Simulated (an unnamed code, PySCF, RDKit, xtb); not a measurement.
# Isomers of C3H3FO2Zn, a sample narrowed down, part 2 of 2

A sample of isomers of C3H3FO2Zn is drawn. Aim: find which of them has the lowest free energy at 298.15 K, then its properties. The sample is small against all isomers, and the most stable one of this formula need not be in it. One structure proposed beforehand is put among the starts (marked given), to see whether the search confirms or beats it.

xtb, the unnamed code and PySCF; isolated molecules.

## Step 11: c875 at CCSD(T)/def2-SVP

File input.yaml:

```yaml
basis:
  gaussian:
    orbitals: def2-SVP
crystal:
  periodic: [false, false, false]
  atoms:
    - {symbol: C, position_ang: [-1.149091, -0.577080, -0.570902]}
    - {symbol: C, position_ang: [-0.648735, 0.764938, -0.519865]}
    - {symbol: C, position_ang: [0.591168, 1.233443, 0.025214]}
    - {symbol: F, position_ang: [2.280528, -2.696131, 1.440680]}
    - {symbol: O, position_ang: [-0.507839, -1.596913, -0.103869]}
    - {symbol: O, position_ang: [1.468672, 0.459322, 0.573025]}
    - {symbol: Zn, position_ang: [1.237026, -1.462880, 0.741299]}
    - {symbol: H, position_ang: [-2.130465, -0.757866, -1.030438]}
    - {symbol: H, position_ang: [-1.298876, 1.532864, -0.954244]}
    - {symbol: H, position_ang: [0.816115, 2.307788, -0.020924]}
magnetization:
  spin_polarized: true
  initial_magnetization: 2
correlation:
  method: ccsd_t
  frozen_orbitals: {O: 1, C: 1, H: 0, Zn: 5, F: 1}
scf:
  omitted_lower_state_checks: [cluster_reference]
```

Started as:

```
$ dft run input.yaml --threads 2 --pin off --max-ram 6090MiB --events-out events.jsonl --progress --plain --runs-dir runs
```

What it wrote (excerpt; [...] marks lines left out):

```text
Warning: RAYON_NUM_THREADS=2 ignored (pool sized by the plan → 2); use --threads N
Functional definition: HF
  name "HF"
[...]
1280 factors; integrals over basis functions are off by at most 1.2e-3 eV
[...]
mean field -58280.17894157 eV, -2141.7570723787 hartree, gradient 2.4e-6 eV, S^2 2.025494; 4 other end points of the search recorded, 0 dependent functions left out
11 core orbitals not correlated: weight in the atoms' cores, before any rotation towards them, 1.000 or more for the frozen orbitals, at most 0.000 for the correlated occupied ones
reference -58280.17894157 eV, -2141.7570723787 hartree; 28, 26 occupied and 91, 93 virtual orbitals, 1280 factors
second order -34.61270494 eV of doubles, -0.00000000 eV of singles
cycle   1  -33.60626060 eV  change     1.0e0 eV  update   1.7e-1
[...]
cycle  12  -34.80723437 eV  change    8.0e-7 eV  update   3.5e-5
perturbative correction -1.02806457 eV, -0.0377806760 hartree
Total energy: -58316.01424051 eV, -2143.0739953246 hartree
Checks for a lower state left out: cluster_reference
```

Wall time 5 min (2 threads of Arm Neoverse V1, shared host); peak memory 2.8 GiB.

## Step 12: Putting it together

Energies in kcal/mol from c036; G adds the thermal terms to the CCSD(T)/def2-SVP + MP2/def2-TZVPP - MP2/def2-SVP energy. The columns left of the relaxed level are at the tight-binding geometries.

```csv
label,SMILES,spin,HF/STO-3G,r2SCAN-D4/def2-SVP,PBE0-D4/def2-SVP,HF/def2-SVP,MP2/def2-SVP,CCSD(T)/def2-SVP + MP2/def2-TZVPP - MP2/def2-SVP,G,share at equilibrium,T1
c036,[F][Zn]1[O][CH][CH][CH][O]1 ‡,singlet,0.0,0.0,0.0,0.0,0.0,0.0,0.0,100.0 %,0.018
c875,[F][Zn]1[O][CH][CH][CH][O]1 ‡,triplet,-126.8,67.8,68.4,65.0,79.0,74.6,71.7,< 0.1 %,0.019
```

‡ marks the bonded skeleton alone, with all bonds drawn single: no Lewis structure was assigned that passes a check against the bond lengths.

Lowest found: c036, `[F][Zn]1[O][CH][CH][CH][O]1` ‡, a singlet. Bond lengths: C1–C2 1.400 Å, C2–C3 1.400 Å, C1–O5 1.264 Å, C3–O6 1.264 Å, F4–Zn7 1.760 Å, O5–Zn7 1.940 Å, O6–Zn7 1.940 Å, C1–H8 1.107 Å, C2–H9 1.091 Å, C3–H10 1.107 Å. Some angles: C1–C2–C3 123.9°, C2–C1–O5 127.4°, C2–C3–O6 127.4°, C1–O5–Zn7 122.7°, C3–O6–Zn7 122.7°, F4–Zn7–O5 132.1°, F4–Zn7–O6 132.0°, O5–Zn7–O6 95.9°, C1–C2–H9 118.1°, C3–C2–H9 118.1°.

```xyz
10

C    -1.2345   -0.5285   -0.7913
C    -0.7341    0.7793   -0.7804
C     0.3999    1.1749   -0.0605
F     1.6537   -2.6580    1.8916
O    -0.7703   -1.5331   -0.1813
O     1.1354    0.4530    0.6708
Zn    0.8076   -1.4397    0.9439
H    -2.1400   -0.7170   -1.3998
H    -1.2586    1.5342   -1.3670
H     0.6966    2.2392   -0.1316
```

‡ marks the bonded skeleton alone, with all bonds drawn single: no Lewis structure was assigned that passes a check against the bond lengths.

## Step 13: Density, orbitals and dipole (PBE0/def2-SVPD)

File input.yaml:

```yaml
crystal:
  periodic: [false, false, false]
  atoms:
    - symbol: C
      position_ang: [-1.234529, -0.528452, -0.791278]
    - symbol: C
      position_ang: [-0.734126, 0.779292, -0.780421]
    - symbol: C
      position_ang: [0.399854, 1.174924, -0.060492]
    - symbol: F
      position_ang: [1.653654, -2.657996, 1.891593]
    - symbol: O
      position_ang: [-0.770263, -1.533131, -0.181328]
    - symbol: O
      position_ang: [1.135389, 0.452993, 0.670776]
    - symbol: Zn
      position_ang: [0.807564, -1.439747, 0.943936]
    - symbol: H
      position_ang: [-2.140039, -0.717038, -1.399843]
    - symbol: H
      position_ang: [-1.258649, 1.534243, -1.367045]
    - symbol: H
      position_ang: [0.696553, 2.239247, -0.131579]
basis:
  gaussian:
    orbitals: def2-SVPD
hamiltonian:
  xc: pbe0
output: {forces: true, orbitals: {seedname: orbitals}}
```

Started as:

```
$ dft run input.yaml --threads 2 --pin off --max-ram 6090MiB --events-out events.jsonl --progress --plain --runs-dir runs
```

What it wrote (excerpt; [...] marks lines left out):

```text
Warning: RAYON_NUM_THREADS=2 ignored (pool sized by the plan → 2); use --threads N
[... 2 set-up lines as earlier in the session ...]
[...]
1823 factors; integrals over basis functions are off by at most 1.0e-3 eV
[...]
mean field -58361.53023096 eV, -2144.7466771218 hartree, gradient 8.3e-6 eV, S^2 0.000000; 0 other end points of the search recorded, 0 dependent functions left out
[...]
reference -58361.53027140 eV, -2144.7466786080 hartree; 38, 38 occupied and 149, 149 virtual orbitals, 1823 factors
Total energy: -58361.53027140 eV, -2144.7466786080 hartree
Atom 0 at    -1.234529    -0.528452    -0.791278 Å, force    -0.115231     0.132091    -0.120384 eV/Å
Atom 1 at    -0.734126     0.779292    -0.780421 Å, force     0.042580    -0.061423     0.048275 eV/Å
Atom 2 at     0.399854     1.174924    -0.060492 Å, force    -0.087707     0.160754    -0.108415 eV/Å
Atom 3 at     1.653654    -2.657996     1.891593 Å, force     0.203706    -0.293174     0.227719 eV/Å
Atom 4 at    -0.770263    -1.533131    -0.181328 Å, force     0.070817    -0.083439     0.074856 eV/Å
Atom 5 at     1.135389     0.452993     0.670776 Å, force     0.055643    -0.099367     0.068115 eV/Å
Atom 6 at     0.807564    -1.439747     0.943936 Å, force    -0.229283     0.330059    -0.256336 eV/Å
Atom 7 at    -2.140039    -0.717038    -1.399843 Å, force     0.059818     0.009417     0.040445 eV/Å
Atom 8 at    -1.258649     1.534243    -1.367045 Å, force     0.016700    -0.024380     0.019494 eV/Å
Atom 9 at     0.696553     2.239247    -0.131579 Å, force    -0.017043    -0.070538     0.006229 eV/Å
Dipole moment:    -0.541862     0.780052    -0.606508 e Å
```

It took 8.7 s on 2 threads of Arm Neoverse V1, shared host; peak memory 0.61 GiB.

## Step 14: Electronic excitations (TD-PBE0/def2-SVPD)

An in-house driver calls PySCF's response routines at TD-PBE0/def2-SVPD; it has no typed input.

What it wrote:

```text
coarse grid: 46056 points
cycle   1  E = -2144.5141736860  dE =  6.110e-01  |g| = 1.146e+00  |ddm| = 5.545e+00
cycle   2  E = -2143.8954606916  dE =  6.187e-01  |g| = 2.194e+00  |ddm| = 4.505e+00
cycle   3  E = -2144.7387675805  dE = -8.433e-01  |g| = 1.908e-01  |ddm| = 2.830e+00
cycle   4  E = -2144.7455973934  dE = -6.830e-03  |g| = 7.992e-02  |ddm| = 4.425e-01
cycle   5  E = -2144.7466429998  dE = -1.046e-03  |g| = 2.041e-02  |ddm| = 1.684e-01
cycle   6  E = -2144.7467033468  dE = -6.035e-05  |g| = 6.980e-03  |ddm| = 2.548e-02
cycle   7  E = -2144.7467121129  dE = -8.766e-06  |g| = 1.838e-03  |ddm| = 1.087e-02
final grid: 96800 points
cycle   8  E = -2144.7466437753  dE =  9.522e-07  |g| = 3.052e-03  |ddm| = 7.238e-03
cycle   9  E = -2144.7466400635  dE =  3.712e-06  |g| = 5.456e-03  |ddm| = 8.249e-03
cycle  10  E = -2144.7466454163  dE = -5.353e-06  |g| = 4.629e-04  |ddm| = 5.276e-03
cycle  11  E = -2144.7466454520  dE = -3.572e-08  |g| = 6.442e-05  |ddm| = 5.936e-04
cycle  12  E = -2144.7466454529  dE = -8.768e-10  |g| = 1.254e-05  |ddm| = 9.613e-05
converged SCF energy = -2144.7466454529

Static polarisability (au): isotropic 61.279, principal 39.623 71.462 72.752

Singlet excitations
state   eV       nm        f      main configurations
  1   4.1572    298.2   0.00114   H-1->L 0.98
  2   4.8887    253.6   0.18313   H->L 0.92
  3   5.8109    213.4   0.00000   H-4->L 0.95
  4   5.8521    211.9   0.00082   H->L+1 0.99
  5   6.4129    193.3   0.00012   H-2->L 0.99
  6   6.4251    193.0   0.05969   H-1->L+1 0.69, H-3->L 0.25
  7   6.5059    190.6   0.05323   H-3->L 0.75, H-1->L+1 0.23
  8   6.9366    178.7   0.07257   H->L+2 0.98

Triplet excitations (Tamm-Dancoff, eV): 3.0595 3.7969 5.4267
```

The roots found:

```csv
excited state,energy (eV),strength
1,4.157,0.0011
2,4.889,0.1831
3,5.811,0.0000
4,5.852,0.0008
5,6.413,0.0001
6,6.425,0.0597
7,6.506,0.0532
8,6.937,0.0726
```

## Step 15: NMR shieldings (GIAO PBE0/pcSseg-1)

An in-house driver calls PySCF's response routines at GIAO PBE0/pcSseg-1; it has no typed input.

What it wrote:

```text
coarse grid: 46056 points
cycle   1  E = -2144.7356701196  dE =  6.341e-01  |g| = 1.409e+00  |ddm| = 3.204e+00
cycle   2  E = -2144.0673114916  dE =  6.684e-01  |g| = 2.649e+00  |ddm| = 2.281e+00
cycle   3  E = -2144.9982332696  dE = -9.309e-01  |g| = 1.550e-01  |ddm| = 1.634e+00
cycle   4  E = -2145.0012611954  dE = -3.028e-03  |g| = 1.213e-01  |ddm| = 2.275e-01
cycle   5  E = -2145.0042826173  dE = -3.021e-03  |g| = 3.473e-02  |ddm| = 1.023e-01
cycle   6  E = -2145.0044408293  dE = -1.582e-04  |g| = 5.950e-03  |ddm| = 2.058e-02
cycle   7  E = -2145.0044467502  dE = -5.921e-06  |g| = 1.608e-03  |ddm| = 4.895e-03
final grid: 96800 points
cycle   8  E = -2145.0043780756  dE =  2.044e-07  |g| = 2.148e-03  |ddm| = 2.444e-03
cycle   9  E = -2145.0043773082  dE =  7.674e-07  |g| = 3.416e-03  |ddm| = 2.878e-03
cycle  10  E = -2145.0043788517  dE = -1.544e-06  |g| = 4.934e-04  |ddm| = 1.578e-03
cycle  11  E = -2145.0043788821  dE = -3.040e-08  |g| = 4.411e-05  |ddm| = 2.597e-04
cycle  12  E = -2145.0043788825  dE = -3.811e-10  |g| = 9.936e-06  |ddm| = 3.883e-05
converged SCF energy = -2145.0043788825

GIAO shielding tensors (ppm)
atom      isotropic    diamagn.    paramagn.     s11        s22        s33       span
  0 C       -8.338     244.416    -252.754   -104.625    -20.430    100.041    204.667
  1 C       76.819     262.491    -185.673    -37.971    124.315    144.112    182.083
  2 C       -8.338     244.908    -253.247   -104.624    -20.432    100.040    204.664
  3 F      456.218     468.367     -12.149    409.897    466.210    492.547     82.650
  4 O       -3.189     397.337    -400.526   -231.105   -138.597    360.135    591.239
  5 O       -3.214     397.152    -400.366   -231.146   -138.624    360.129    591.276
  6 Zn    1694.299    2523.771    -829.472   1376.832   1619.335   2086.729    709.897
  7 H       22.844      27.015      -4.170     19.348     24.366     24.818      5.471
  8 H       25.821      31.010      -5.189     24.854     25.551     27.059      2.205
  9 H       22.844      27.612      -4.768     19.348     24.366     24.818      5.471
```

Isotropic shieldings (absolute, not shifts):

```csv
atoms,shielding (ppm)
C1,-8.3
C2,76.8
C3,-8.3
F4,456.2
O5,-3.2
O6,-3.2
Zn7,1694.3
H8,22.84
H9,25.82
H10,22.84
```

## Step 16: The cation at the same geometry (PBE0/def2-SVPD)

File input.yaml:

```yaml
crystal:
  periodic: [false, false, false]
  atoms:
    - {symbol: C, position_ang: [-1.234529, -0.528452, -0.791278]}
    - {symbol: C, position_ang: [-0.734126, 0.779292, -0.780421]}
    - {symbol: C, position_ang: [0.399854, 1.174924, -0.060492]}
    - {symbol: F, position_ang: [1.653654, -2.657996, 1.891593]}
    - {symbol: O, position_ang: [-0.770263, -1.533131, -0.181328]}
    - {symbol: O, position_ang: [1.135389, 0.452993, 0.670776]}
    - {symbol: Zn, position_ang: [0.807564, -1.439747, 0.943936]}
    - {symbol: H, position_ang: [-2.140039, -0.717038, -1.399843]}
    - {symbol: H, position_ang: [-1.258649, 1.534243, -1.367045]}
    - {symbol: H, position_ang: [0.696553, 2.239247, -0.131579]}
basis:
  gaussian: {orbitals: def2-SVPD}
hamiltonian: {xc: {name: PBE0}}
total_charge: 1
magnetization: {spin_polarized: true, initial_magnetization: 1}
```

Started as:

```
$ dft run input.yaml --threads 2 --pin off --max-ram 6090MiB --events-out events.jsonl --progress --plain --runs-dir runs
```

What it wrote:

```text
Warning: RAYON_NUM_THREADS=2 ignored (pool sized by the plan → 2); use --threads N
[... 2 set-up lines as earlier in the session ...]
  parameter a = 0.25
  parameter kappa = 0.804
  parameter beta = 0.06672455060314922
  exchange = (1 - a)*pbe_x(kappa = kappa, mu = beta*pi^2/3) + a*exact_x
  correlation = pbe_c(beta = beta)
1685 factors; their error is unknown
mean field evaluation 1: about -58326.2045 eV, gradient 8.6e1 eV
mean field evaluation 2: about -58266.8726 eV, gradient 1.6e2 eV
mean field evaluation 4: about -58347.4153 eV, gradient 2.8e1 eV
mean field evaluation 8: about -58351.5118 eV, gradient 8.6e-1 eV
mean field evaluation 16: about -58351.6743 eV, gradient 3.1e-2 eV
mean field evaluation 32: about -58351.2098 eV, gradient 6.0e0 eV
mean field -58351.67445031 eV, -2144.3844838636 hartree, gradient 1.7e-5 eV, S^2 0.774848; 5 other end points of the search recorded, 0 dependent functions left out
reference -58351.67449413 eV, -2144.3844854738 hartree; 38, 37 occupied and 149, 150 virtual orbitals, 1685 factors
Total energy: -58351.67449413 eV, -2144.3844854738 hartree
```

It took 28 s on 2 threads of Arm Neoverse V1, shared host; peak memory 0.88 GiB.

Difference from the parent: 9.86 eV.

## Step 17: The anion at the same geometry (PBE0/def2-SVPD)

Changes to input.yaml since step 16:

```diff
@@ -14,5 +14,11 @@
 basis:
-  gaussian: {orbitals: def2-SVPD}
-hamiltonian: {xc: {name: PBE0}}
-total_charge: 1
-magnetization: {spin_polarized: true, initial_magnetization: 1}
+  gaussian:
+    orbitals: def2-SVPD
+hamiltonian:
+  xc: pbe0
+scf:
+  lower_state_search: "off"
+magnetization:
+  spin_polarized: true
+  initial_magnetization: 1
+total_charge: -1
```

Started as:

```
$ dft run input.yaml --threads 2 --pin off --max-ram 6090MiB --events-out events.jsonl --progress --plain --runs-dir runs
```

What it wrote (excerpt; [...] marks lines left out):

```text
Warning: RAYON_NUM_THREADS=2 ignored (pool sized by the plan → 2); use --threads N
[... 2 set-up lines as earlier in the session ...]
[...]
1685 factors; their error is unknown
[...]
mean field -58361.94884858 eV, -2144.7620610356 hartree, gradient 4.6e-6 eV, S^2 0.775031; 0 other end points of the search recorded, 0 dependent functions left out
reference -58361.94888697 eV, -2144.7620624465 hartree; 39, 38 occupied and 148, 149 virtual orbitals, 1685 factors
Total energy: -58361.94888697 eV, -2144.7620624465 hartree
Checks for a lower state left out: stability, starts, cluster_reference, orbital_swaps, neighbouring_geometries, increment
```

Run time: 9.3 s. Hardware: 2 threads of Arm Neoverse V1, shared host; peak memory 0.74 GiB.

Parent less the species with the added electron: 0.42 eV.

## Step 18: The triplet at the same geometry (PBE0/def2-SVPD)

File input.yaml:

```yaml
crystal:
  periodic: [false, false, false]
  atoms:
    - symbol: C
      position_ang: [-1.234529, -0.528452, -0.791278]
    - symbol: C
      position_ang: [-0.734126, 0.779292, -0.780421]
    - symbol: C
      position_ang: [0.399854, 1.174924, -0.060492]
    - symbol: F
      position_ang: [1.653654, -2.657996, 1.891593]
    - symbol: O
      position_ang: [-0.770263, -1.533131, -0.181328]
    - symbol: O
      position_ang: [1.135389, 0.452993, 0.670776]
    - symbol: Zn
      position_ang: [0.807564, -1.439747, 0.943936]
    - symbol: H
      position_ang: [-2.140039, -0.717038, -1.399843]
    - symbol: H
      position_ang: [-1.258649, 1.534243, -1.367045]
    - symbol: H
      position_ang: [0.696553, 2.239247, -0.131579]
basis:
  gaussian:
    orbitals: def2-SVPD
magnetization:
  spin_polarized: true
  initial_magnetization: 2
hamiltonian:
  xc: {name: PBE0}
```

Started as:

```
$ dft run input.yaml --threads 2 --pin off --max-ram 6090MiB --events-out events.jsonl --progress --plain --runs-dir runs
```

What it wrote (excerpt; [...] marks lines left out):

```text
Warning: RAYON_NUM_THREADS=2 ignored (pool sized by the plan → 2); use --threads N
[... 7 set-up lines as earlier in the session ...]
1685 factors; their error is unknown
mean field evaluation 1: about -58340.9300 eV, gradient 6.9e1 eV
mean field evaluation 2: about -58307.0712 eV, gradient 1.2e2 eV
mean field evaluation 4: about -58355.4201 eV, gradient 2.5e1 eV
mean field evaluation 8: about -58358.0921 eV, gradient 2.0e0 eV
mean field evaluation 16: about -58358.2996 eV, gradient 5.3e-2 eV
mean field evaluation 32: about -58358.2894 eV, gradient 9.8e-1 eV
mean field -58358.46932609 eV, -2144.6341909424 hartree, gradient 1.5e-5 eV, S^2 2.007540; 2 other end points of the search recorded, 0 dependent functions left out
reference -58358.46936698 eV, -2144.6341924452 hartree; 39, 37 occupied and 148, 150 virtual orbitals, 1685 factors
Total energy: -58358.46936698 eV, -2144.6341924452 hartree
```

Wall time 18 s (2 threads of Arm Neoverse V1, shared host); peak memory 0.85 GiB.

It lies 3.06 eV above the singlet.

## Step 19: Results

This closing draws on all 2 parts.

| quantity | value |
| --- | --- |
| lowest structure found | [F][Zn]1[O][CH][CH][CH][O]1 ‡, singlet |
| next finalist | [F][Zn]1[O][CH][CH][CH][O]1 ‡, triplet, 71.7 kcal/mol higher in G |
| share at equilibrium, among the finalists | 100.0 % |
| funnel | 7 starts, 4 minima at GFN2-xTB, 5 screening runs, 3 relaxed, 2 ranked |
| dipole moment (PBE0/def2-SVPD) | 5.41 D |
| HOMO energy (PBE0/def2-SVPD) | -7.81 eV |
| LUMO energy (PBE0/def2-SVPD) | -2.37 eV |
| HOMO–LUMO gap (PBE0/def2-SVPD) | 5.44 eV |
| lowest excitation (TD-PBE0/def2-SVPD) | 4.16 eV (f = 0.001) |
| strongest of the states computed, same level | 4.89 eV (f = 0.183) |
| lowest triplet excitation, same level, Tamm-Dancoff | 3.06 eV |
| vertical ionisation energy | 9.86 eV |
| vertical electron affinity | 0.42 eV |
| vertical triplet less singlet | +3.06 eV |

The lowest structure found is `[F][Zn]1[O][CH][CH][CH][O]1` ‡. Among the finalists first place is clear (71.7 kcal/mol); structures outside the list aren't covered. r2SCAN-D4/def2-SVP, PBE0-D4/def2-SVP, HF/def2-SVP and MP2/def2-SVP already put its bonding pattern lowest among the structures in one piece; HF/STO-3G favours the triplet [F][Zn]1[O][CH][CH][CH][O]1 ‡. The structure proposed beforehand is the winner. The search is not exhaustive (a finite list of starts, one conformer a finalist), so a lower isomer can't be ruled out. Only 1 drawn pattern was tried, so whole families of isomers are missing, and the result ranks this sample alone.

‡ marks the bonded skeleton alone, with all bonds drawn single: no Lewis structure was assigned that passes a check against the bond lengths.
